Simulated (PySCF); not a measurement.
# C₆CoN₆ (-2): ligand-field states

Wanted: ligand-field states for C₆CoN₆ (-2).

Programs: PySCF 2.14.0, with routines of our own; each step states its level. All values are computed. Atoms count from 0.

## Step 1: The system as given

13 atoms, charge -2, states of the metal's open shell are computed; geometry from: model geometry, bond lengths from ionic radii.

## Step 2: Ligand-field states: state-averaged CASSCF in water

Job settings and geometry (Å):

```
{"job": {"kind": "lf", "basis": {"metal": "x2c-TZVPall", "ligand": "x2c-SVPall"}, "nevpt": true, "solvent": "water"}, "charge": -2, "metal": "Co", "open_shell": "d5"}
Co     0.000000     0.000000     0.000000
C      0.000000     0.000000     1.930000
N      0.000000     0.000000     3.095000
C      0.000000     0.000000    -1.930000
N      0.000000     0.000000    -3.095000
C      1.930000     0.000000     0.000000
N      3.095000     0.000000     0.000000
C     -1.930000     0.000000     0.000000
N     -3.095000     0.000000     0.000000
C      0.000000     1.930000     0.000000
N      0.000000     3.095000     0.000000
C     -0.000000    -1.930000     0.000000
N     -0.000000    -3.095000     0.000000
```

Method: state-averaged CASSCF of the metal d shell, SC-NEVPT2 on the averaged canonical orbitals, state-interaction spin-orbit coupling.

Started as:

```
$ OMP_NUM_THREADS=1 python lf_run.py task.json out
```

One launch serves the whole session: the jobs run in the order shown.

What it wrote:

```text
basis functions 216, electrons 107, active (5e, 5o)
stage 1: DIIS on the effective Fock matrix, level shift 0.30
cycle   1  E = -1934.1808201705  dE = -1.934e+03  max|g| = 3.736e+00
cycle   2  E = -1941.8827573112  dE = -7.702e+00  max|g| = 1.713e+00
cycle   3  E = -1944.7077481978  dE = -2.825e+00  max|g| = 1.129e+00
cycle   4  E = -1944.4598295949  dE =  2.479e-01  max|g| = 2.658e-01
cycle   5  E = -1944.2048932097  dE =  2.549e-01  max|g| = 4.190e-01
cycle   6  E = -1944.3280722912  dE = -1.232e-01  max|g| = 2.431e-01
cycle   7  E = -1944.1558584029  dE =  1.722e-01  max|g| = 3.872e-01
cycle   8  E = -1944.3564719301  dE = -2.006e-01  max|g| = 2.784e-01
cycle   9  E = -1944.1546286639  dE =  2.018e-01  max|g| = 4.891e-01
cycle  10  E = -1944.4122437616  dE = -2.576e-01  max|g| = 2.363e-01
cycle  11  E = -1944.1111852413  dE =  3.011e-01  max|g| = 5.299e-01
cycle  12  E = -1944.4505641129  dE = -3.394e-01  max|g| = 2.107e-01
cycle  13  E = -1944.1811602828  dE =  2.694e-01  max|g| = 4.659e-01
cycle  14  E = -1944.4622919261  dE = -2.811e-01  max|g| = 2.121e-01
cycle  15  E = -1944.0428853470  dE =  4.194e-01  max|g| = 5.606e-01
stage 2: quasi-Newton rotations from the point of smallest gradient
cycle  17  E = -1944.5879638197  dE = -1.374e-01  max|g| = 3.204e-01
cycle  18  E = -1944.8214329632  dE = -2.335e-01  max|g| = 3.491e-01
cycle  20  E = -1945.1887545609  dE = -3.673e-01  max|g| = 2.819e-01
cycle  21  E = -1945.2921761343  dE = -1.034e-01  max|g| = 2.010e-01
cycle  24  E = -1945.3222182514  dE = -3.004e-02  max|g| = 1.156e-01
cycle  25  E = -1945.3363131917  dE = -1.409e-02  max|g| = 1.841e-02
cycle  26  E = -1945.3378396553  dE = -1.526e-03  max|g| = 1.147e-02
cycle  27  E = -1945.3379405239  dE = -1.009e-04  max|g| = 4.225e-03
cycle  28  E = -1945.3379780985  dE = -3.757e-05  max|g| = 1.081e-03
cycle  29  E = -1945.3379799851  dE = -1.887e-06  max|g| = 2.477e-04
cycle  30  E = -1945.3379803423  dE = -3.572e-07  max|g| = 9.013e-05
cycle  31  E = -1945.3379804012  dE = -5.888e-08  max|g| = 4.077e-05
cycle  32  E = -1945.3379804047  dE = -3.515e-09  max|g| = 7.155e-06
converged average energy = -1945.3379804047

 mult deg   label        CASSCF/cm-1   NEVPT2/cm-1
   2   3   2T2g                0.0           0.0
   4   3   4T1g              270.7       52316.6
   4   3   4T2g             6801.7       57677.6
   2   3   2T1g            10549.6       62230.4
   2   1   2A2g            15461.2       66627.6
   2   3   2T2g            17369.9       68376.8
   2   3   2T2g            23930.4       70002.7
   2   2   2Eg             20530.6       71170.5
   2   3   2T1g            25012.9       75945.8
   2   1   2A1g            30475.2       83387.7
   6   1   6A1g             1613.0       84030.4
   2   2   2Eg             36806.9       99642.8
   4   1   4A1g            22896.2      101466.6
   4   2   4Eg             24966.7      101756.6
   2   1   2A1g            34468.8      107826.5
   4   1   4A2g            37000.1      108654.6
   4   3   4T2g            34085.2      112381.1
   4   2   4Eg             34638.0      112667.3
   2   3   2T2g            42253.0      118443.7
   2   2   2Eg             45648.2      119095.9
   2   3   2T1g            48440.3      122658.2
   2   3   2T2g            48145.8      122982.2
   2   3   2T1g            49581.5      123179.1
   2   1   2A2g            49593.4      123309.3
   2   1   2A1g            51780.4      123414.6
   2   2   2Eg             56484.9      124300.4
   4   3   4T1g            49479.7      124876.5
   2   2   2Eg             64917.3      126001.8
   2   3   2T1g            62347.2      134670.2
   2   3   2T2g            64656.7      135662.6
   2   3   2T1g            75921.7      143680.1
   2   3   2T2g            81667.8      146933.2
   4   3   4T1g            76481.5      157779.0
   4   3   4T2g            83069.2      161097.3
   2   3   2T1g            87201.0      163819.6
   2   3   2T2g            96041.7      169094.8
   2   1   2A2g            91425.5      171071.7
   2   3   2T2g           100047.5      171595.4
   2   2   2Eg             97687.3      173933.9
   2   3   2T2g           155308.8      174460.5
   2   3   2T1g           108507.1      177033.6
   2   1   2A1g           108466.9      178791.3
   2   2   2Eg            129495.6      190529.5

spin-orbit levels / cm-1
      0.00  x2  2T2g 1.00
    941.09  x4  2T2g 1.00
  52806.84  x4  4T1g 1.00
  52834.73  x2  4T1g 1.00
  53006.96  x4  4T1g 1.00
  53123.26  x2  4T1g 1.00
  58223.41  x2  4T2g 1.00
  58240.83  x4  4T2g 1.00
  58364.05  x4  4T2g 1.00
  58440.37  x2  4T2g 1.00
  62730.93  x4  2T1g 1.00
  63096.34  x2  2T1g 1.00
  67262.80  x2  2A2g 0.99
  68852.82  x2  2T2g 0.99
  69101.47  x4  2T2g 0.99
  70452.71  x4  2T2g 0.99
  71011.61  x2  2T2g 0.99
  71817.69  x4  2Eg 1.00
  76555.12  x4  2T1g 1.00
  76650.47  x2  2T1g 1.00
```

Wall time 42 s (1 thread of Arm Neoverse V1, shared host); peak memory 0.6 GiB.

Warnings kept with the result: an active orbital is not mainly the metal shell.

An active orbital is only 66 % metal, under the run's own bar for a metal shell, so levels, ζ, ground spin and magnetism of this run may not be those of the metal's shell and are not read here.

## Step 3: Ligand-field states: state-averaged CASSCF (axial bond length × 0.9) in water

Job settings and geometry (Å):

```
{"job": {"kind": "lf", "basis": {"metal": "x2c-TZVPall", "ligand": "x2c-SVPall"}, "nevpt": true, "solvent": "water", "reuse": true}, "charge": -2, "metal": "Co", "open_shell": "d5"}
Co     0.000000     0.000000     0.000000
C      0.000000     0.000000     1.737000
N      0.000000     0.000000     2.902000
C      0.000000     0.000000    -1.737000
N      0.000000     0.000000    -2.902000
C      1.930000     0.000000     0.000000
N      3.095000     0.000000     0.000000
C     -1.930000     0.000000     0.000000
N     -3.095000     0.000000     0.000000
C      0.000000     1.930000     0.000000
N      0.000000     3.095000     0.000000
C     -0.000000    -1.930000     0.000000
N     -0.000000    -3.095000     0.000000
```

Method: state-averaged CASSCF of the metal d shell, SC-NEVPT2 on the averaged canonical orbitals, state-interaction spin-orbit coupling.

What it wrote:

```text
basis functions 216, electrons 107, active (5e, 5o)
start from the orbitals of the previous structure
stage 1: DIIS on the effective Fock matrix, level shift 0.30
cycle   1  E = -1934.3463132841  dE = -1.934e+03  max|g| = 9.294e+00
cycle   2  E = -1943.5651552696  dE = -9.219e+00  max|g| = 7.362e-01
cycle   3  E = -1945.1179638829  dE = -1.553e+00  max|g| = 3.305e-01
cycle   4  E = -1943.7622585608  dE =  1.356e+00  max|g| = 7.383e-01
cycle   5  E = -1943.4477568715  dE =  3.145e-01  max|g| = 9.103e-01
cycle   6  E = -1942.5285010015  dE =  9.193e-01  max|g| = 1.425e+00
cycle   7  E = -1941.7244964675  dE =  8.040e-01  max|g| = 1.693e+00
cycle   8  E = -1941.5812320406  dE =  1.433e-01  max|g| = 1.776e+00
cycle   9  E = -1941.7386796536  dE = -1.574e-01  max|g| = 1.747e+00
cycle  10  E = -1941.8591481787  dE = -1.205e-01  max|g| = 1.723e+00
cycle  11  E = -1941.9242882605  dE = -6.514e-02  max|g| = 1.704e+00
cycle  12  E = -1941.7408578164  dE =  1.834e-01  max|g| = 1.713e+00
cycle  13  E = -1941.6012567742  dE =  1.396e-01  max|g| = 1.715e+00
cycle  14  E = -1942.6837804167  dE = -1.083e+00  max|g| = 1.682e+00
cycle  15  E = -1944.0879404092  dE = -1.404e+00  max|g| = 1.044e+00
stage 2: quasi-Newton rotations from the point of smallest gradient
cycle  18  E = -1945.1877315392  dE = -6.977e-02  max|g| = 1.322e-01
cycle  19  E = -1945.2296864982  dE = -4.195e-02  max|g| = 1.523e-01
cycle  20  E = -1945.2502819064  dE = -2.060e-02  max|g| = 3.028e-02
cycle  21  E = -1945.2513941044  dE = -1.112e-03  max|g| = 8.213e-03
cycle  22  E = -1945.2516728044  dE = -2.787e-04  max|g| = 2.618e-03
cycle  23  E = -1945.2516903224  dE = -1.752e-05  max|g| = 9.538e-04
cycle  24  E = -1945.2516929326  dE = -2.610e-06  max|g| = 6.480e-04
cycle  25  E = -1945.2516935333  dE = -6.007e-07  max|g| = 1.127e-04
cycle  26  E = -1945.2516935787  dE = -4.536e-08  max|g| = 2.677e-05
cycle  27  E = -1945.2516935810  dE = -2.379e-09  max|g| = 1.430e-05
cycle  28  E = -1945.2516935816  dE = -5.268e-10  max|g| = 5.388e-06
converged average energy = -1945.2516935816

 mult deg   label        CASSCF/cm-1   NEVPT2/cm-1
   2   2   2Eg                 0.0           0.0
   2   1   2B2g            -2170.9        3951.3
   4   2   4Eg              2092.7       52530.5
   4   1   4B2g             8824.4       54315.2
   4   1   4A2g            14399.3       61023.5
   2   2   2Eg             12915.6       62275.1
   2   1   2B2g            23870.1       66938.8
   4   2   4Eg             18939.8       67773.6
   2   2   2Eg             19772.1       69118.7
   2   1   2B1g            17567.6       69137.3
   2   1   2A2g            23612.3       69541.3
   2   1   2A1g            25608.5       70642.1
   2   1   2A2g            27440.3       72613.0
   2   1   2B1g            30341.3       76418.1
   2   1   2B2g            32291.9       77383.4
   2   2   2Eg             33453.4       79478.0
   2   2   2Eg             36838.0       84966.0
   2   1   2A1g            40057.0       87045.0
   6   1   6A1g            15718.2       92954.6
   2   1   2B1g            41941.2       93055.4
   4   1   4B1g            30722.6      102205.5
   2   1   2A1g            49749.9      108798.7
   4   1   4A1g            36482.2      110054.8
   4   1   4A1g            38936.6      110923.5
   2   1   2A1g            46977.3      117728.8
   2   2   2Eg             47054.0      119265.1
   4   1   4B2g            46716.5      120025.9
   4   1   4B1g            46750.8      120063.1
   4   2   4Eg             47181.6      120220.1
   4   1   4A1g            47695.8      120568.9
   2   1   2A2g            51087.6      120587.4
   2   1   2A1g            53662.5      122682.8
   2   1   2B1g            53909.2      123630.0
   2   1   2B2g            54381.5      125247.7
   4   1   4B1g            59286.7      125679.9
   2   1   2A1g            61113.3      128198.4
   2   1   2B1g            68177.5      128366.5
   2   1   2B1g            60278.4      128588.5
   2   1   2A1g            69399.1      129481.6
   2   2   2Eg             59276.6      129552.0
   2   1   2B2g            59778.3      129783.4
   2   2   2Eg             61940.7      130793.7
   4   1   4A2g            61229.1      131364.9
   4   2   4Eg             62223.0      132373.2
   2   2   2Eg             69097.6      136336.1
   2   1   2B2g            71667.5      137568.1
   2   1   2A2g            69040.0      137579.3
   2   2   2Eg             75715.9      140788.3
   2   1   2A2g            74431.8      141582.2
   2   2   2Eg             74723.8      142293.7
   2   1   2A1g            84478.5      145065.8
   2   2   2Eg             83717.1      145877.9
   2   1   2B1g            81167.3      145932.8
   2   1   2A2g            90323.5      152912.0
   2   1   2B2g            99614.8      159080.6
   4   1   4A2g            88447.3      166377.6
   2   2   2Eg            104159.6      166927.6
   4   2   4Eg             90505.7      166937.5
   2   1   2A2g            99108.6      172276.8
   2   2   2Eg            101182.7      172320.2

spin-orbit levels / cm-1
      0.00  x2  2Eg 0.99
    707.02  x2  2Eg 1.00
   4362.31  x2  2B2g 0.99
  52632.77  x2  4Eg 0.98
  52800.90  x2  4Eg 0.99
  52960.74  x2  4Eg 0.99
  53140.64  x2  4Eg 1.00
  54709.45  x2  4B2g 0.99
  54737.51  x2  4B2g 0.97
  61371.63  x2  4A2g 1.00
  61383.84  x2  4A2g 0.99
  62482.13  x2  2Eg 0.99
  62810.23  x2  2Eg 1.00
  67240.36  x2  2B2g 0.95 4Eg 0.04
  67928.58  x2  4Eg 0.99
  68075.09  x2  4Eg 0.99
  68220.60  x2  4Eg 0.98
  68385.19  x2  4Eg 0.95 2B2g 0.03
  69477.17  x2  2Eg 0.96 2A2g 0.04
  69541.04  x2  2B1g 0.97
  69556.60  x2  2Eg 0.97
  69940.39  x2  2A2g 0.94 2Eg 0.04
  71041.61  x2  2A1g 0.99
  72989.64  x2  2A2g 1.00
  76811.65  x2  2B1g 1.00
  77738.89  x2  2B2g 0.99
  79827.46  x2  2Eg 1.00
  79909.96  x2  2Eg 0.98
  85252.23  x2  2Eg 1.00
  85453.24  x2  2Eg 1.00
```

Run time: 33 s. Hardware: 1 thread of Arm Neoverse V1, shared host; peak memory 0.63 GiB.

Warnings kept with the result: an active orbital is not mainly the metal shell.

An active orbital is only 65 % metal, under the run's own bar for a metal shell, so levels, ζ, ground spin and magnetism of this run may not be those of the metal's shell and are not read here.

## Step 4: Ligand-field states: state-averaged CASSCF (axial bond length × 0.95) in water

Settings changed since step 3:

```diff
@@ -2,6 +2,6 @@
 Co     0.000000     0.000000     0.000000
-C      0.000000     0.000000     1.737000
-N      0.000000     0.000000     2.902000
-C      0.000000     0.000000    -1.737000
-N      0.000000     0.000000    -2.902000
+C      0.000000     0.000000     1.833500
+N      0.000000     0.000000     2.998500
+C      0.000000     0.000000    -1.833500
+N      0.000000     0.000000    -2.998500
 C      1.930000     0.000000     0.000000
```

With the program's defaults for keys left out, this is: state-averaged CASSCF of the metal d shell, SC-NEVPT2 on the averaged canonical orbitals, state-interaction spin-orbit coupling.

What it wrote:

```text
basis functions 216, electrons 107, active (5e, 5o)
start from the orbitals of the previous structure
stage 1: DIIS on the effective Fock matrix, level shift 0.30
cycle   1  E = -1939.5596501272  dE = -1.940e+03  max|g| = 8.223e+00
cycle   2  E = -1944.1608864705  dE = -4.601e+00  max|g| = 6.027e-01
cycle   3  E = -1944.4341883498  dE = -2.733e-01  max|g| = 7.636e-01
cycle   4  E = -1944.7212027851  dE = -2.870e-01  max|g| = 4.692e-01
cycle   5  E = -1945.0270071099  dE = -3.058e-01  max|g| = 3.468e-01
cycle   6  E = -1945.2716912901  dE = -2.447e-01  max|g| = 8.722e-02
cycle   7  E = -1945.2337833140  dE =  3.791e-02  max|g| = 2.193e-01
cycle   8  E = -1944.7081947040  dE =  5.256e-01  max|g| = 6.316e-01
cycle   9  E = -1944.2354187174  dE =  4.728e-01  max|g| = 9.119e-01
cycle  10  E = -1944.0975123072  dE =  1.379e-01  max|g| = 9.748e-01
cycle  11  E = -1943.8872875535  dE =  2.102e-01  max|g| = 1.071e+00
cycle  12  E = -1943.6090609772  dE =  2.782e-01  max|g| = 1.171e+00
cycle  13  E = -1943.3959879942  dE =  2.131e-01  max|g| = 1.233e+00
cycle  14  E = -1943.2093853863  dE =  1.866e-01  max|g| = 1.271e+00
cycle  15  E = -1943.0734590546  dE =  1.359e-01  max|g| = 1.333e+00
stage 2: quasi-Newton rotations from the point of smallest gradient
cycle  17  E = -1945.2912765353  dE = -1.959e-02  max|g| = 1.110e-01
cycle  18  E = -1945.2955358787  dE = -4.259e-03  max|g| = 1.131e-01
cycle  19  E = -1945.3056255604  dE = -1.009e-02  max|g| = 2.800e-02
cycle  20  E = -1945.3062917765  dE = -6.662e-04  max|g| = 7.272e-03
cycle  21  E = -1945.3063488990  dE = -5.712e-05  max|g| = 1.061e-03
cycle  22  E = -1945.3063531066  dE = -4.208e-06  max|g| = 4.218e-04
cycle  23  E = -1945.3063539229  dE = -8.163e-07  max|g| = 2.858e-04
cycle  24  E = -1945.3063541354  dE = -2.125e-07  max|g| = 1.341e-04
cycle  25  E = -1945.3063541713  dE = -3.588e-08  max|g| = 7.991e-05
cycle  26  E = -1945.3063541872  dE = -1.598e-08  max|g| = 2.363e-05
cycle  27  E = -1945.3063541894  dE = -2.118e-09  max|g| = 1.116e-05
cycle  28  E = -1945.3063541897  dE = -3.686e-10  max|g| = 1.762e-06
converged average energy = -1945.3063541897

 mult deg   label        CASSCF/cm-1   NEVPT2/cm-1
   2   2   2Eg                 0.0           0.0
   2   1   2B2g             -967.4        1796.9
   4   2   4Eg              1337.7       52796.9
   4   1   4B2g             7546.6       56309.0
   4   1   4A2g             6774.9       56732.4
   4   2   4Eg             12168.1       62322.4
   2   2   2Eg             11882.4       62650.1
   2   1   2A2g            16815.2       66287.0
   2   1   2B1g            17103.2       68196.0
   2   1   2B2g            21714.4       68857.5
   2   2   2Eg             18864.0       69422.9
   2   1   2A1g            23436.8       71966.2
   2   1   2B2g            26391.7       73051.3
   2   1   2B1g            24536.6       73671.3
   2   1   2A2g            25839.2       74375.8
   2   2   2Eg             27931.1       74514.1
   2   2   2Eg             30366.5       79954.8
   2   1   2A1g            34502.6       83795.8
   6   1   6A1g             8039.2       88347.1
   2   1   2B1g            39441.7       96482.3
   4   1   4B1g            28803.5      103161.1
   2   1   2A1g            42890.1      104205.0
   4   1   4A1g            29155.7      105720.4
   4   1   4A1g            31399.8      106268.9
   2   1   2A1g            40358.8      113847.9
   4   1   4B1g            46195.4      116124.1
   4   1   4B1g            40143.5      116174.7
   4   1   4B2g            39943.0      116249.8
   4   2   4Eg             40112.0      116326.6
   4   1   4A1g            40674.9      116608.3
   2   2   2Eg             45640.6      119930.6
   2   1   2A2g            50039.0      122051.3
   2   1   2B2g            48185.9      122286.1
   2   1   2A1g            50705.6      122514.5
   2   1   2B1g            50342.7      122833.5
   2   1   2A1g            55814.2      125431.0
   2   2   2Eg             52749.7      125909.9
   2   1   2B1g            54541.1      126144.1
   2   1   2B1g            63695.9      126187.6
   2   1   2A1g            62018.3      126309.1
   2   1   2B2g            53661.4      126554.2
   2   2   2Eg             55043.5      127110.0
   4   1   4A2g            54998.1      128258.2
   4   2   4Eg             55386.0      128617.8
   2   2   2Eg             58359.3      129822.9
   2   1   2A2g            59062.9      130882.9
   2   1   2A1g            73351.1      134856.9
   2   1   2B1g            69555.2      134990.7
   2   1   2B2g            68641.2      137551.4
   2   1   2A2g            67983.9      138242.9
   2   2   2Eg             68046.9      138511.2
   2   2   2Eg             70401.4      139029.5
   2   2   2Eg             79554.3      144327.1
   2   1   2A2g            82108.5      147761.1
   2   1   2B2g            89217.4      151960.4
   2   2   2Eg             90478.6      155631.7
   4   1   4A2g            81945.0      162037.1
   4   2   4Eg             84189.1      163372.6
   4   2   4Eg             90385.7      167204.7
   2   1   2A2g            92694.7      168171.1

spin-orbit levels / cm-1
      0.00  x2  2Eg 0.96 2B2g 0.04
    741.69  x2  2Eg 1.00
   2290.41  x2  2B2g 0.96 2Eg 0.04
  52974.00  x2  4Eg 0.99
  53124.23  x2  4Eg 1.00
  53268.77  x2  4Eg 1.00
  53418.23  x2  4Eg 1.00
  56728.61  x2  4B2g 0.99
  56745.64  x2  4B2g 0.99
  57120.04  x2  4A2g 1.00
  57138.25  x2  4A2g 1.00
  62553.24  x2  4Eg 1.00
  62677.21  x2  4Eg 0.99
  62789.99  x2  4Eg 0.94 2Eg 0.06
  62902.90  x2  4Eg 0.63 2Eg 0.37
  62921.99  x2  2Eg 0.57 4Eg 0.43
  63202.96  x2  2Eg 0.99
  66698.26  x2  2A2g 0.99
  68613.39  x2  2B1g 0.98
  69243.68  x2  2B2g 0.89 2Eg 0.09
  69871.37  x2  2Eg 1.00
  69893.87  x2  2Eg 0.90 2B2g 0.09
  72396.59  x2  2A1g 1.00
  73417.96  x2  2B2g 0.96 2Eg 0.03
  74102.76  x2  2B1g 0.99
  74719.64  x2  2A2g 0.67 2Eg 0.32
  74959.67  x2  2Eg 0.67 2A2g 0.33
  75029.66  x2  2Eg 0.96 2B2g 0.03
  80297.89  x2  2Eg 1.00
  80464.35  x2  2Eg 1.00
```

It took 33 s on 1 thread of Arm Neoverse V1, shared host; peak memory 0.67 GiB.

Warnings kept with the result: an active orbital is not mainly the metal shell.

An active orbital is only 66 % metal, under the run's own bar for a metal shell, so levels, ζ, ground spin and magnetism of this run may not be those of the metal's shell and are not read here.

(Continued in part 2 of 2.)
